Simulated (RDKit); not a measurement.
**CH5ISi (SMILES [SiH3]CI) at 3 levels**

Wanted: a comparison of 3 runs (MMFF94, UFF, extended Hückel) of CH5ISi. Input form: a Python script.

Program for the calculation: RDKit 2026.09.1.

2 further runs of the same task are left out: 2 set aside as unsound or not needed.

## (1) The system as given

The species is CH5ISi (8 atoms), meant as a singlet with charge 0. SMILES: `[SiH3]CI`. The coordinates come from a GFN2-xTB relaxation.

Bond lengths: Si1–C2 1.907 Å, C2–I3 2.160 Å, Si1–H4 1.460 Å, Si1–H5 1.463 Å, Si1–H6 1.460 Å, C2–H7 1.085 Å, C2–H8 1.085 Å. Some angles: Si1–C2–I3 109.8°, Si1–C2–H7 112.9°, Si1–C2–H8 113.0°, I3–C2–H7 105.8°, I3–C2–H8 106.2°, C2–Si1–H4 107.9°, C2–Si1–H5 106.9°, C2–Si1–H6 107.9°, H7–C2–H8 108.6°, H4–Si1–H5 111.5°.

## (2) The energy at MMFF94 (run 1)

The input, mol.xyz:

```xyz
8

Si    -0.867090     0.450450    -0.184680
C      0.888580    -0.276710    -0.029090
I      0.952780    -1.693430     1.600140
H     -1.789570    -0.653560    -0.435220
H     -0.840580     1.390550    -1.305330
H     -1.184580     1.128770     1.068410
H      1.638500     0.473480     0.200720
H      1.201960    -0.819560    -0.914940
```

The input, ff.py:

```python
import json
import numpy as np
from rdkit import Chem
from rdkit.Chem import AllChem
from rdkit.Chem import rdDetermineBonds

molecule = Chem.MolFromXYZFile("mol.xyz")
rdDetermineBonds.DetermineBonds(molecule, charge=0)
print("perceived SMILES:", Chem.MolToSmiles(Chem.RemoveHs(molecule)))
symbols = [a.GetSymbol() for a in molecule.GetAtoms()]
start = molecule.GetConformer().GetPositions().copy()

props = AllChem.MMFFGetMoleculeProperties(molecule, mmffVariant="MMFF94")
ff = AllChem.MMFFGetMoleculeForceField(molecule, props)
e = ff.CalcEnergy()
g = np.array(ff.CalcGrad()).reshape(-1, 3)
print(f"MMFF94 energy {e:.5f} kcal/mol, gradient norm {np.linalg.norm(g):.4f} kcal/mol/angstrom")
print("atom  type  charge   gradient")
for i, a in enumerate(symbols):
    print(f"{a:<2}{i + 1:<3} {props.GetMMFFAtomType(i):4d} {props.GetMMFFPartialCharge(i):8.4f}  " + " ".join(f"{c:9.4f}" for c in g[i]))
names = ["Bond", "Angle", "StretchBend", "Oop", "Torsion", "VdW", "Ele"]
terms = []
for name in names:
    for other in names:
        getattr(props, f"SetMMFF{other}Term")(other == name)
    terms.append(AllChem.MMFFGetMoleculeForceField(molecule, props).CalcEnergy())
    print(f"{name:<12} {terms[-1]:11.5f} kcal/mol")
json.dump(dict(symbols=symbols, start=start.tolist(), energy=e, gradient=g.tolist(), charges_other=[props.GetMMFFPartialCharge(i) for i in range(len(symbols))], atom_types=[str(props.GetMMFFAtomType(i)) for i in range(len(symbols))], energy_term_names=names, energy_terms=terms), open("results.json", "w"))
```

Launch:

```
$ python ff.py
```

Standard output:

```text
perceived SMILES: [SiH3]CI
MMFF94 energy 9.73923 kcal/mol, gradient norm 44.5537 kcal/mol/angstrom
atom  type  charge   gradient
Si1     19   0.6805   -32.1534   15.6283   -5.4178
C 2      1   0.1095     9.0247    3.6768   -8.4240
I 3     14  -0.1900     6.6351   -1.4253   -0.6520
H 4      5  -0.2000     7.9575    4.8462    2.4773
H 5      5  -0.2000     2.5701   -5.6561    5.7303
H 6      5  -0.2000     4.3978   -5.6708   -6.6452
H 7      5   0.0000    -0.4803   -9.7169    3.3140
H 8      5   0.0000     2.0485   -1.6822    9.6175
Bond             1.90256 kcal/mol
Angle            1.55315 kcal/mol
StretchBend     -0.98815 kcal/mol
Oop              0.00000 kcal/mol
Torsion          0.00320 kcal/mol
VdW              0.01196 kcal/mol
Ele              7.25650 kcal/mol
```

Run time: 0.12 s. Hardware: 1 thread of AMD EPYC 9R45 (Zen 5), shared host.

## (3) A single-point energy at UFF (run 2)

mol.xyz is that of step 2.

The input, job.py:

```python
import json
import numpy as np
from rdkit import Chem
from rdkit.Chem import AllChem
from rdkit.Chem import rdDetermineBonds

molecule = Chem.MolFromXYZFile("mol.xyz")
rdDetermineBonds.DetermineBonds(molecule, charge=0)
print("perceived SMILES:", Chem.MolToSmiles(Chem.RemoveHs(molecule)))
symbols = [a.GetSymbol() for a in molecule.GetAtoms()]
start = molecule.GetConformer().GetPositions().copy()

ff = AllChem.UFFGetMoleculeForceField(molecule)
e = ff.CalcEnergy()
g = np.array(ff.CalcGrad()).reshape(-1, 3)
print(f"UFF energy {e:.5f} kcal/mol, gradient norm {np.linalg.norm(g):.4f} kcal/mol/angstrom")
json.dump(dict(symbols=symbols, start=start.tolist(), energy=e, gradient=g.tolist()), open("results.json", "w"))
```

Launch:

```
$ python job.py
```

Standard output:

```text
perceived SMILES: [SiH3]CI
UFF energy 1.20249 kcal/mol, gradient norm 51.9468 kcal/mol/angstrom
```

It took 0.1 s on 1 thread of AMD EPYC 9R45 (Zen 5), shared host.

## (4) The charge distribution at extended Hückel (run 3)

mol.xyz is that of step 3.

The input, job.py:

```python
# eht eht with RDKit
import json
import numpy as np
from rdkit import Chem
from rdkit.Chem import AllChem
from rdkit.Chem import rdDetermineBonds
from rdkit.Chem import rdEHTTools

m = Chem.MolFromXYZFile("mol.xyz")
symbols = [a.GetSymbol() for a in m.GetAtoms()]
start = m.GetConformer().GetPositions().copy()

ok, res = rdEHTTools.RunMol(m, keepOverlapAndHamiltonianMatrices=True)
if not ok:
    raise RuntimeError("the extended Hueckel run failed")
eps = np.array(res.GetOrbitalEnergies())
nel = res.numElectrons
homo = (nel + 1) // 2 - 1
print(f"{res.numOrbitals} orbitals, {nel} valence electrons, sum of one-electron energies {res.totalEnergy:.4f} eV")
for i in range(max(0, homo - 5), min(len(eps), homo + 4)):
    print(f"{i + 1:4d} {eps[i]:10.4f} eV", "(HOMO)" if i == homo else "(LUMO)" if i == homo + 1 else "")
q = np.array(res.GetAtomicCharges())
print("Mulliken charges:", " ".join(f"{a}{i + 1}={c:+.3f}" for i, (a, c) in enumerate(zip(symbols, q))))
op = res.GetReducedOverlapPopulationMatrix()
pairs = [(k, i, op[i * (i + 1) // 2 + k]) for i in range(len(symbols)) for k in range(i) if abs(op[i * (i + 1) // 2 + k]) > 0.1]
print("reduced overlap populations above 0.1")
for k, i, p in pairs:
    print(f"  {symbols[k]}{k + 1}-{symbols[i]}{i + 1} {p:7.3f}")
json.dump(dict(symbols=symbols, start=start.tolist(), energy=res.totalEnergy * 23.060548, homo=eps[homo], lumo=eps[homo + 1] if homo + 1 < len(eps) else None, orbital_energies=eps.round(4).tolist(), charges_mulliken=q.tolist(), bond_orders=[[k + 1, i + 1, round(p, 4)] for k, i, p in pairs], nel=nel), open("results.json", "w"))
```

Launch:

```
$ python job.py
```

Standard output:

```text
17 orbitals, 20 valence electrons, sum of one-electron energies -322.0331 eV
   5   -15.0615 eV
   6   -14.8207 eV
   7   -14.1705 eV
   8   -13.5893 eV
   9   -12.4814 eV
  10   -12.0626 eV (HOMO)
  11    -3.4253 eV (LUMO)
  12     3.1280 eV
  13     3.7095 eV
Mulliken charges: Si1=+0.969 C2=-0.317 I3=-0.058 H4=-0.221 H5=-0.223 H6=-0.221 H7=+0.036 H8=+0.036
reduced overlap populations above 0.1
  Si1-C2   0.689
  C2-I3   0.552
  Si1-H4   0.745
  Si1-H5   0.740
  Si1-H6   0.745
  C2-H7   0.798
  C2-H8   0.798
```

Run time: 0.1 s. Hardware: 1 thread of AMD EPYC 9R45 (Zen 5), shared host.

Atomic charges (e):

| atom | Mulliken |
| --- | --- |
| Si1 | +0.969 |
| C2 | -0.317 |
| I3 | -0.058 |
| H4 | -0.221 |
| H5 | -0.223 |
| H6 | -0.221 |
| H7 | +0.036 |
| H8 | +0.036 |

## (5) All runs side by side

| run | level | task | energy (Eh) | largest force (eV/Å) | wall time |
| --- | --- | --- | --- | --- | --- |
| 1 | MMFF94 | energy | 0.015520 | 1.568 | 0.12 s |
| 2 | UFF | energy | 0.001916 | 1.492 | 0.1 s |
| 3 | extended Hückel | properties | -11.834499 | – | 0.1 s |

## (6) Summary of results

| quantity | value |
| --- | --- |
| run 3: sum of orbital energies | -11.83450 Eh |
| run 3: HOMO energy | -12.06 eV |
| run 3: LUMO energy | -3.43 eV |
| run 3: HOMO–LUMO gap | 8.64 eV |

In words: Force-field and semi-empirical energies have zeros of their own, so their totals don't compare. All runs together took 0.32 s, the longest 0.12 s.
